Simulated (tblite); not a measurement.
# C5H10F2GaN: the cost of one run

Computed with tblite 0.8.0 and PySCF 2.14.0, with density-fitted response routines of our own, on a single molecule in the gas phase. Atoms count from 0, in the outputs and in this text.

## 1. The molecule as given

19 atoms, charge 0, multiplicity 1; geometry from: force field or distance geometry start.

Bonds of the start (Å): C0–C1 1.36, C1–F2 1.38, C1–C3 1.46, C3–N4 1.47, N4–C5 1.48, C5–C6 1.48, N4–Ga7 1.99, Ga7–F8 1.91, C0–H9 1.11, C0–H10 1.06, C3–H11 1.09, C3–H12 1.14, C5–H13 1.11, C5–H14 1.12, C6–H15 1.13, C6–H16 1.13, C6–H17 1.09, Ga7–H18 1.57.

## 2. Optimising the geometry with GFN2-xTB

Job settings and geometry (Å):

```
{"job": {"kind": "relax", "xc": "GFN2-xTB", "basis": "xTB"}, "charge": 0, "multiplicity": 1}
C      3.378900    -0.030000    -0.207200
C      2.205300     0.651300    -0.293200
F      2.232200     1.996000    -0.003100
C      0.978900    -0.062500    -0.654900
N     -0.080600    -0.023500     0.364800
C     -1.184300    -0.746300    -0.306900
C     -2.314800    -1.114100     0.580400
Ga    -1.058800     1.693400     0.586700
F     -2.895700     1.700200     0.058000
H      3.396300    -1.117200    -0.419700
H      4.303000     0.423200     0.044300
H      0.523400     0.212600    -1.602900
H      1.252300    -1.171000    -0.661700
H     -0.729800    -1.659300    -0.733100
H     -1.503700    -0.118100    -1.182400
H     -3.255800    -1.101800    -0.045900
H     -2.202100    -2.191300     0.909800
H     -2.416900    -0.463300     1.452200
H     -0.637600     3.130900     0.122500
```

Command:

```bash
OMP_NUM_THREADS=1 python probes_run.py task.json out
```

The driver reads the jobs from task.json and runs them one after another.

Q: Estimate the wall time and peak memory of this first job on 1 thread of Arm Neoverse N1, shared host.

About 2.9 s, with a peak of 0.18 GiB.
